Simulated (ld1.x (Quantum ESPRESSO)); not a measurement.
# I: generating and testing a PAW potential

Task: generate the file, and judge it by its errors in other configurations, its logarithmic derivatives, its ghosts and its cutoff.

The numbers are computed with ld1.x (Quantum ESPRESSO) 7.5 (PBE, scalar-relativistic, spin-unpolarised reference atom).

## Step 1: Settings

The settings as typed:

| Item | Value |
| --- | --- |
| element | iodine (I, Z = 53) |
| type | PAW |
| frozen core | [Ar] 3d10 |
| valence charge | 25 |
| reference configuration | 4s2 4p6 4d10 5s2 5p5 |
| partial waves | 4s (bound): rcut 1.10, rcutus 1.40 bohr; 5s (bound): rcut 1.10, rcutus 1.40 bohr; 4p (bound): rcut 1.05, rcutus 1.20 bohr; 5p (bound): rcut 1.05, rcutus 1.20 bohr; 4d (bound): rcut 1.20, rcutus 1.65 bohr; 4d channel at -2 Ry: rcut 1.20, rcutus 1.65 bohr |
| local potential | all-electron potential smoothed inside 1.00 bohr (lloc = -1) |
| core correction | Bessel-smoothed model core inside 0.75 bohr |
| augmentation charge | BESSEL, radius 1.00 bohr |

An earlier all-electron run gives the scale for the radii.

All-electron outer shells of the reference configuration (PBE, scalar-relativistic, ld1.x):

```json
{"shell": "3p", "level (eV)": "-859.35", "outermost node (bohr)": "0.13", "outermost maximum (bohr)": "0.28"}
{"shell": "3d", "level (eV)": "-605.97", "outermost node (bohr)": "–", "outermost maximum (bohr)": "0.23"}
{"shell": "4s", "level (eV)": "-180.60", "outermost node (bohr)": "0.37", "outermost maximum (bohr)": "0.68"}
{"shell": "4p", "level (eV)": "-127.57", "outermost node (bohr)": "0.37", "outermost maximum (bohr)": "0.72"}
{"shell": "4d", "level (eV)": "-50.28", "outermost node (bohr)": "0.35", "outermost maximum (bohr)": "0.78"}
{"shell": "5s", "level (eV)": "-17.41", "outermost node (bohr)": "0.88", "outermost maximum (bohr)": "1.70"}
{"shell": "5p", "level (eV)": "-7.09", "outermost node (bohr)": "0.96", "outermost maximum (bohr)": "2.02"}
```

## Step 2: Generating the potential

I.in reads:

```
 &input
   title='I', zed=53., rel=1, dft='PBE', iswitch=3,
   config='[Kr] 4d10 5s2 5p5',
   nld=3, rlderiv=1.80, eminld=-15.0, emaxld=5.0, deld=0.04
 /
 &inputp
   pseudotype=3, lpaw=.true., tm=.true., lloc=-1, rcloc=1.00,
   nlcc=.true., new_core_ps=.true., rcore=0.75,
   which_augfun='BESSEL', rmatch_augfun=1.00,
   file_pseudopw='I.UPF', file_wfcaegen='ae.wfc', file_wfcncgen='nc.wfc', file_beta='beta', file_chi='chi', file_wfcusgen='us.wfc'
 /
6
4S  1  0   2.00   0.00  1.10  1.40  0.0
5S  2  0   2.00   0.00  1.10  1.40  0.0
4P  2  1   6.00   0.00  1.05  1.20  0.0
5P  3  1   5.00   0.00  1.05  1.20  0.0
4D  3  2  10.00   0.00  1.20  1.65  0.0
4D  3  2   0.00  -2.00  1.20  1.65  0.0
 &test
   configts(1)='4s2 4p6 4d10 5s2 5p5'
 /
```

Started as:

```sh
$ ld1.x < I.in > I.out
```

The output, I.out (without the banner and most projector matrices):

```text
     Program LD1 v.7.5
     --------------------------- All-electron run ----------------------------

     I
     scalar relativistic calculation

     atomic number is 53.00
     dft =PBE   lsd =0 sic =0 latt =0  beta=0.20 tr2=1.0E-14
     Exchange-correlation= PBE
                           (   1   4   3   4   0   0   0)
     mesh =1247 r(mesh) =  99.95380 a.u. xmin = -7.00 dx = 0.01250
     1 Ry =  13.60569312 eV, c = 137.03599908

     n l     nl                  e(Ry)          e(Ha)          e(eV)
     1 0     1S 1( 2.00)     -2424.3583     -1212.1792    -32985.0753
     2 0     2S 1( 2.00)      -374.5694      -187.2847     -5096.2757
     2 1     2P 1( 6.00)      -336.1798      -168.0899     -4573.9590
     3 0     3S 1( 2.00)       -75.5998       -37.7999     -1028.5883
     3 1     3P 1( 6.00)       -63.1611       -31.5805      -859.3504
     4 0     4S 1( 2.00)       -13.2735        -6.6367      -180.5947
     4 1     4P 1( 6.00)        -9.3762        -4.6881      -127.5694
     3 2     3D 1(10.00)       -44.5378       -22.2689      -605.9680
     4 2     4D 1(10.00)        -3.6954        -1.8477       -50.2791
     5 0     5S 1( 2.00)        -1.2794        -0.6397       -17.4072
     5 1     5P 1( 5.00)        -0.5208        -0.2604        -7.0858

     final scf error:  6.9E-15 reached in  24 iterations

     Etot =  -14232.800439 Ry,   -7116.400219 Ha, -193647.115053 eV

     Ekin =   14939.887313 Ry,    7469.943657 Ha,  203267.522078 eV
     Encl =  -34438.631382 Ry,  -17219.315691 Ha, -468561.450163 eV
     Eh   =    5627.968328 Ry,    2813.984164 Ha,   76572.409982 eV
     Exc  =    -362.024698 Ry,    -181.012349 Ha,   -4925.596949 eV

     normalization and overlap integrals

     s(1S/1S) =  1.000000  <r> =   0.0272  <r2> =    0.0010  r(max) =   0.0175
     s(2S/2S) =  1.000000  <r> =   0.1172  <r2> =    0.0162  r(max) =   0.0995
     s(2P/2P) =  1.000000  <r> =   0.1025  <r2> =    0.0128  r(max) =   0.0794
     s(3S/3S) =  1.000000  <r> =   0.3141  <r2> =    0.1127  r(max) =   0.2843
     s(3P/3P) =  1.000000  <r> =   0.3121  <r2> =    0.1130  r(max) =   0.2807
     s(4S/4S) =  1.000000  <r> =   0.7400  <r2> =    0.6185  r(max) =   0.6820
     s(4P/4P) =  1.000000  <r> =   0.7920  <r2> =    0.7147  r(max) =   0.7169
     s(3D/3D) =  1.000000  <r> =   0.2886  <r2> =    0.0986  r(max) =   0.2327
     s(4D/4D) =  1.000000  <r> =   0.9213  <r2> =    0.9944  r(max) =   0.7825
     s(5S/5S) =  1.000000  <r> =   1.9657  <r2> =    4.3827  r(max) =   1.6984
     s(5P/5P) =  1.000000  <r> =   2.4752  <r2> =    7.0926  r(max) =   2.0233

     ------------------------ End of All-electron run ------------------------

     --------------------- Generating PAW atomic setup --------------------

      Generating local potential from pseudized AE potential:
      Matching radius rcloc =   1.0000

      Local pseudo, rcloc= 1.005 Estimated cut-off energy=    24.63 Ry

      Computing core charge for nlcc:

       r > 0.75 : true rho core
      Core charge pseudized with two Bessel functions
      Integrated core pseudo-charge :   3.57
      Wfc-us  4S rcutus= 1.391  Estimated cut-off energy=    29.92 Ry
      Wfc-us  5S rcutus= 1.391  Estimated cut-off energy=    61.18 Ry
      Wfc-us  4P rcutus= 1.197  Estimated cut-off energy=    59.51 Ry
      Wfc-us  5P rcutus= 1.197  Estimated cut-off energy=   109.14 Ry
      Wfc-us  4D rcutus= 1.657  Estimated cut-off energy=    44.69 Ry
      Wfc-us  4D rcutus= 1.657  Estimated cut-off energy=    74.72 Ry

     Required augmentation: BESSEL   radius:    1.000000
     Suggested rho cutoff for augmentation:  98.36 Ry

     Estimated PAW energy = -902.970454 Ryd

     The PAW screened D coefficients
    17.72459    20.51399     0.00000     0.00000     0.00000     0.00000
    20.51399    17.41694     0.00000     0.00000     0.00000     0.00000
     0.00000     0.00000     5.72379     4.63674     0.00000     0.00000
     0.00000     0.00000     4.63674     2.22219     0.00000     0.00000
     0.00000     0.00000     0.00000     0.00000    -2.56980     0.03730
     0.00000     0.00000     0.00000     0.00000     0.03730     0.49122

     The PAW descreened D coefficients (US)
    13.31710     3.16771     0.00000     0.00000     0.00000     0.00000
     3.16771    -0.05788     0.00000     0.00000     0.00000     0.00000
     0.00000     0.00000     5.11960    -0.95699     0.00000     0.00000
     0.00000     0.00000    -0.95699    -2.05040     0.00000     0.00000
     0.00000     0.00000     0.00000     0.00000    22.20077     3.66923
     0.00000     0.00000     0.00000     0.00000     3.66923   -10.33636

     ------------------- End of pseudopotential generation -------------------

     [... the all-electron block is printed once more ...]


     Computing logarithmic derivative in   1.79675
     Computing logarithmic derivative in   1.79675
     Computing the partial wave expansion
     R is outside the sphere for l=    0 j= 0.00
     R is outside the sphere for l=    0 j= 0.00
     R is outside the sphere for l=    1 j= 0.00
     R is outside the sphere for l=    1 j= 0.00
     R is outside the sphere for l=    2 j= 0.00
     R is outside the sphere for l=    2 j= 0.00

     ---------------------- Testing the pseudopotential ----------------------

     I
     scalar relativistic calculation

     atomic number is 53.00   valence charge is 25.00
     dft = SLA  PW   PBX  PBC   lsd =0 sic =0 latt =0  beta=0.20 tr2=1.0E-14
     mesh =1247 r(mesh) =  99.95380 xmin = -7.00 dx = 0.01250

     n l     nl             e AE (Ry)        e PS (Ry)    De AE-PS (Ry)
     1 0     4S   1( 2.00)      -13.27346      -13.27316       -0.00030
     2 1     4P   1( 6.00)       -9.37618       -9.37593       -0.00025
     3 2     4D   1(10.00)       -3.69545       -3.69502       -0.00043
     2 0     5S   1( 2.00)       -1.27940       -1.27935       -0.00005
     3 1     5P   1( 5.00)       -0.52079       -0.52074       -0.00005

     eps = 9.9E-16  iter = 17

     Etot =  -14232.800439 Ry,   -7116.400219 Ha, -193647.115053 eV
     Etotps =  -902.970150 Ry,    -451.485075 Ha,  -12285.534764 eV

     Ekin =     762.032851 Ry,     381.016426 Ha,   10367.985121 eV
     Encl =   -1788.505768 Ry,    -894.252884 Ha,  -24333.860623 eV
     Ehrt =     485.526997 Ry,     242.763499 Ha,    6605.931328 eV
     Ecxc =    -362.024231 Ry,    -181.012116 Ha,   -4925.590590 eV
     (Ecc =      -9.643380 Ry,      -4.821690 Ha,    -131.204874 eV)

     ---------------------- End of pseudopotential test ----------------------
```

It took 2.2 s on 1 thread of Neoverse-V1, shared host. This counts the later configuration tests of the new file too.

Partial waves on a coarse radial grid (AE all-electron, PS pseudo):

```
r (bohr)    4s AE   4s PS    5p AE    5p PS
   0.082   0.5142  0.2979  -0.1164  -0.0407
   0.165  -0.3713  0.5829   0.1416  -0.1536
   0.248  -0.7761  0.8358   0.2068  -0.3084
   0.330  -0.3452  1.0417   0.0722  -0.4627
   0.413   0.3460  1.1963  -0.1152  -0.5813
   0.495   0.9100  1.2911  -0.2579  -0.6344
   0.578   1.2476  1.3280  -0.3278  -0.6138
   0.660   1.3688  1.3098  -0.3264  -0.5284
   0.742   1.3404  1.2445  -0.2715  -0.3988
   0.825   1.2223  1.1408  -0.1809  -0.2479
   0.908   1.0627  1.0114  -0.0718  -0.0987
   0.990   0.8956  0.8706   0.0419   0.0351
   1.072   0.7370  0.7284   0.1533   0.1528
   1.155   0.5940  0.5927   0.2584   0.2585
   1.238   0.4721  0.4724   0.3529   0.3529
   1.320   0.3721  0.3722   0.4345   0.4345
   1.402   0.2909  0.2909   0.5040   0.5040
   1.485   0.2251  0.2251   0.5626   0.5626
   1.568   0.1732  0.1732   0.6099   0.6099
   1.650   0.1330  0.1330   0.6466   0.6466
   1.733   0.1015  0.1015   0.6745   0.6745
   1.815   0.0774  0.0774   0.6939   0.6939
   1.898   0.0586  0.0586   0.7063   0.7063
   1.980   0.0445  0.0445   0.7122   0.7122
   2.062   0.0337  0.0337   0.7128   0.7128
   2.145   0.0254  0.0254   0.7088   0.7088
```

## Step 3: Testing the new file in other configurations

I.test.in reads:

```
 &input
   title='I', zed=53., rel=1, dft='PBE', iswitch=2,
   config='[Kr] 4d10 5s2 5p5'
 /
 &test
   file_pseudo='I.UPF', nconf=8,
   configts(1)='4s2 4p6 4d10 5s2 5p5',
   configts(2)='4s2 4p6 4d10 5s2 5p4',
   configts(3)='4s2 4p6 4d10 5s2 5p3',
   configts(4)='4s2 4p6 4d10 5s2 5p2',
   configts(5)='4s2 4p6 4d10 5s1 5p6',
   configts(6)='4s2 4p5 4d10 5s2 5p5',
   configts(7)='4s2 4p6 4d10 5s2 5p1',
   configts(8)='4s2 4p6 4d10 5s2 5p4.5'
 /
```

Started as:

```sh
$ ld1.x < I.test.in > I.test.out
```

I.test.out, the pseudopotential blocks:

```text
     ---------------------- Testing the pseudopotential ----------------------

     I
     scalar relativistic calculation

     atomic number is 53.00   valence charge is 25.00
     dft =SLA  PW   PBX  PBC   lsd =0 sic =0 latt =0  beta=0.20 tr2=1.0E-14
     mesh =1247 r(mesh) =  99.95380 xmin = -7.00 dx = 0.01250

     n l     nl             e AE (Ry)        e PS (Ry)    De AE-PS (Ry)
     1 0     4S   1( 2.00)      -13.27346      -13.27316       -0.00030
     2 1     4P   1( 6.00)       -9.37618       -9.37593       -0.00025
     3 2     4D   1(10.00)       -3.69545       -3.69502       -0.00043
     2 0     5S   1( 2.00)       -1.27940       -1.27935       -0.00005
     3 1     5P   1( 5.00)       -0.52079       -0.52074       -0.00005

     eps = 8.1E-16  iter = 17

     Etot =  -14232.800439 Ry,   -7116.400219 Ha, -193647.115053 eV
     Etotps =  -902.970151 Ry,    -451.485075 Ha,  -12285.534768 eV

     Ekin =     762.032859 Ry,     381.016430 Ha,   10367.985231 eV
     Encl =   -1788.505776 Ry,    -894.252888 Ha,  -24333.860739 eV
     Ehrt =     485.526998 Ry,     242.763499 Ha,    6605.931335 eV
     Ecxc =    -362.024231 Ry,    -181.012116 Ha,   -4925.590595 eV
     (Ecc =      -9.643380 Ry,      -4.821690 Ha,    -131.204874 eV)

     ---------------------- End of pseudopotential test ----------------------

     ---------------------- Testing the pseudopotential ----------------------

     I
     [...]
     n l     nl             e AE (Ry)        e PS (Ry)    De AE-PS (Ry)
     1 0     4S   1( 2.00)      -13.97663      -13.96229       -0.01434  !
     2 1     4P   1( 6.00)      -10.07894      -10.06195       -0.01698  !
     3 2     4D   1(10.00)       -4.39627       -4.39503       -0.00124
     2 0     5S   1( 2.00)       -1.92933       -1.93179        0.00246
     3 1     5P   1( 4.00)       -1.12812       -1.12738       -0.00073

     eps = 5.4E-15  iter = 30

     Etot =  -14231.982320 Ry,   -7115.991160 Ha, -193635.983973 eV
     Etotps =  -902.152160 Ry,    -451.076080 Ha,  -12274.405446 eV
     dEtot_ae =       0.818119 Ry
     dEtot_ps =       0.817990 Ry,   Delta E=       0.000129 Ry

     [...]
     ---------------------- End of pseudopotential test ----------------------

     ---------------------- Testing the pseudopotential ----------------------

     I
     [...]
     n l     nl             e AE (Ry)        e PS (Ry)    De AE-PS (Ry)
     1 0     4S   1( 2.00)      -14.77297      -14.74047       -0.03250  !
     2 1     4P   1( 6.00)      -10.87440      -10.83603       -0.03837  !
     3 2     4D   1(10.00)       -5.18798       -5.18489       -0.00309
     2 0     5S   1( 2.00)       -2.64620       -2.65182        0.00562  !
     3 1     5P   1( 3.00)       -1.79929       -1.79720       -0.00210

     eps = 6.8E-15  iter = 34

     Etot =  -14230.523651 Ry,   -7115.261826 Ha, -193616.137782 eV
     Etotps =  -900.694464 Ry,    -450.347232 Ha,  -12254.572481 eV
     dEtot_ae =       2.276787 Ry
     dEtot_ps =       2.275686 Ry,   Delta E=       0.001101 Ry

     [...]
     ---------------------- End of pseudopotential test ----------------------

     ---------------------- Testing the pseudopotential ----------------------

     I
     [...]
     n l     nl             e AE (Ry)        e PS (Ry)    De AE-PS (Ry)
     1 0     4S   1( 2.00)      -15.64677      -15.59229       -0.05448  !
     2 1     4P   1( 6.00)      -11.74675      -11.68257       -0.06418  !
     3 2     4D   1(10.00)       -6.05451       -6.04868       -0.00583  !
     2 0     5S   1( 2.00)       -3.41498       -3.42464        0.00966  !
     3 1     5P   1( 2.00)       -2.52054       -2.51625       -0.00429

     eps = 1.3E-16  iter = 36

     Etot =  -14228.368071 Ry,   -7114.184035 Ha, -193586.809613 eV
     Etotps =  -898.541416 Ry,    -449.270708 Ha,  -12225.278768 eV
     dEtot_ae =       4.432368 Ry
     dEtot_ps =       4.428734 Ry,   Delta E=       0.003634 Ry

     [...]
     ---------------------- End of pseudopotential test ----------------------
```

4 tests gave no usable energy difference (4s2 4p6 4d10 5s1 5p6; 4s2 4p5 4d10 5s2 5p5; 4s2 4p6 4d10 5s2 5p1; 4s2 4p6 4d10 5s2 5p4.5); the test run stopped with "negative norm?".

The tests as a table, with energies relative to 4s2 4p6 4d10 5s2 5p5.

| valence configuration | charge | ΔE all-electron (eV) | error AE − PS (meV) |
| --- | --- | --- | --- |
| 4s2 4p6 4d10 5s2 5p4 | +1 | 11.131 | +1.8 |
| 4s2 4p6 4d10 5s2 5p3 | +2 | 30.977 | +15 |
| 4s2 4p6 4d10 5s2 5p2 | +3 | 60.305 | +49 |

## Step 4: Scattering by logarithmic derivatives

Taken from the files of the generation run. The phase is arctan(r·u′/u) with u = r·R, unwrapped, with energies in Ry. A pole is an energy at which the radial function vanishes at the test radius. The pseudo phase is shifted by a multiple of π to meet the all-electron one at the reference energy. Levels narrower than the energy grid can be missing from the poles. Left out: d, where the overlap operator is not positive , so their phases aren't trusted. The last column is the largest difference on the grid between −1 and +1 Ry.

| channel | radius (bohr) | reference (Ry) | poles AE | poles PS | window around the reference with phases within 0.05 rad (Ry) | largest difference near zero (rad) |
| --- | --- | --- | --- | --- | --- | --- |
| s | 1.80 | -1.28 | -13.22, 4.00 | -13.22, 3.99 | the whole range | 0.000 |
| p | 1.80 | -0.52 | -9.27 | -9.27 | the whole range | 0.001 |

Phases (rad) along the scan:

```
E (Ry)    p AE    p PS    s AE    s PS
-15.00   1.412   1.412   1.402   1.402
-14.04   1.405   1.405   1.383   1.383
-13.08   1.396   1.396  -1.676  -1.676
-12.12   1.384   1.384  -1.739  -1.739
-11.16   1.367   1.367  -1.756  -1.756
-10.20   1.323   1.323  -1.770  -1.770
 -9.24  -1.594  -1.593  -1.786  -1.786
 -8.28  -1.749  -1.749  -1.805  -1.805
 -7.32  -1.781  -1.781  -1.829  -1.829
 -6.36  -1.808  -1.808  -1.862  -1.862
 -5.40  -1.839  -1.839  -1.907  -1.907
 -4.44  -1.879  -1.879  -1.978  -1.978
 -3.48  -1.935  -1.935  -2.102  -2.102
 -2.52  -2.025  -2.025  -2.372  -2.372
 -1.56  -2.189  -2.189  -3.074  -3.074
 -0.60  -2.564  -2.564  -3.976  -3.976
  0.36  -3.397  -3.397  -4.364  -4.364
  1.32  -4.100  -4.100  -4.529  -4.529
  2.28  -4.392  -4.391  -4.618  -4.619
  3.24  -4.529  -4.529  -4.677  -4.677
  4.20  -4.610  -4.609  -4.721  -4.721
```

## Step 5: Cutoff and ghost test in a Bessel basis

A separate test, outside the generator: the pseudo-atom's Hamiltonian at the reference potential is diagonalised in spherical Bessel functions j_l(qr) that vanish at 20 bohr, with q² up to the cutoff.

No cutoffs are read. The overlap operator is not positive in d (lowest eigenvalue -61.862), so the test is not defined there. The ghost test is not conclusive.

## Step 6: Results

| quantity | value |
| --- | --- |
| cutoffs | not determined |
| bound ghosts | not determined |
| largest test error (AE − PS) | +49 meV, for 4s2 4p6 4d10 5s2 5p2 (4 tests unsolved) |
| largest phase difference near zero energy, channels read | 0.001 rad |
| lowest eigenvalue of the overlap (Bessel basis) | -61.862 (d) |

What this shows: The overlap operator is not positive definite in d, so a plane-wave run would break down once the basis is large enough. By total energies transferability is fair where solved: the largest error is 49 meV on 60.3 eV, for 4s2 4p6 4d10 5s2 5p2. That test lies far up in energy; among those under 40 eV, nearer to bonding, the largest error is 15 meV. The test run broke off, so later configurations gave nothing; the verdict rests on few tests. No cutoffs are read. Ghosts could not be judged. Near zero energy the phases of the channels with partial waves that could be evaluated agree within 0.001 rad.
